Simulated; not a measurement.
This script for a comparison of dispersion corrections of AsH₅OSi, SMILES O[AsH][SiH3] with the program through its Python package holds a mistake.

Script `disp_ash5osi.py`:
```python
# -*- coding: utf-8 -*-
"""Size of D3 and D4 in AsH5OSi."""

import dft

geometry_ang = [
    ("O", (-1.3278, 0.1353, -1.2525)),
    ("As", (-0.5978, 1.1596, 0.0777)),
    ("Si", (0.5707, -0.673, 0.8233)),
    ("H", (-1.7706, 0.8617, -1.8257)),
    ("H", (0.584, 1.6102, -0.864)),
    ("H", (1.6482, -0.2108, 1.7683)),
    ("H", (1.2534, -1.3557, -0.3023)),
    ("H", (-0.2681, -1.5844, 1.5194)),
]
molecule = dft.Crystal.molecule()
for symbol, xyz in geometry_ang:
    molecule = molecule.atom(symbol, xyz)

base = molecule.calculation().basis(gaussian="def2-SVP").charge(1)
for name in ["pbe0", "b3lyp"]:
    for correction in ("d3bj", "d4"):
        rep = base.functional(name, dispersion=correction).run().report
        print(f"{name:8s} {correction:5s} total {rep['free_energy_ev']:.5f} eV, of which dispersion {1000 * rep['dispersion']['energy']['ev']:.2f} meV")
```

```console
$ python disp_ash5osi.py
pbe0     d3bj  total -70813.14804 eV, of which dispersion -145.81 meV
pbe0     d4    total -70813.11534 eV, of which dispersion -113.11 meV
b3lyp    d3bj  total -70828.08844 eV, of which dispersion -304.72 meV
b3lyp    d4    total -70828.00464 eV, of which dispersion -220.92 meV
```

The script ran to its end, but the result can't be trusted. Why?

The fault: the net charge is wrong for this system. The change:

```diff
--- before
+++ after
@@ -19,3 +19,3 @@
 
-base = molecule.calculation().basis(gaussian="def2-SVP").charge(1)
+base = molecule.calculation().basis(gaussian="def2-SVP")
 for name in ["pbe0", "b3lyp"]:
```

With that change:

Output of `python disp_ash5osi.py`:
```text
pbe0     d3bj  total -70822.43935 eV, of which dispersion -145.81 meV
pbe0     d4    total -70822.42850 eV, of which dispersion -134.96 meV
b3lyp    d3bj  total -70837.36106 eV, of which dispersion -304.72 meV
b3lyp    d4    total -70837.31876 eV, of which dispersion -262.42 meV
```

Reading the output:
- Total energies depend on the basis set; only differences at equal settings carry meaning.
- The geometry is a force-field or estimated start, not a minimum of this method, and the basis set is short of its limit. D4 holds the three-body term, and d3bj doesn't.
- b3lyp holds the VWN-RPA fit, as in Gaussian; the form of ORCA and Turbomole is b3lyp5.
- Hardware and time: 11 s on 1 thread of Intel(R) Xeon(R) Platinum 8488C (Sapphire Rapids), with other jobs on the host, peak memory 0.24 GiB.

(A comment or docstring line of the script was reworded after the run, the code is as it ran; lines on the test bed's own set-up are left out of the output.)
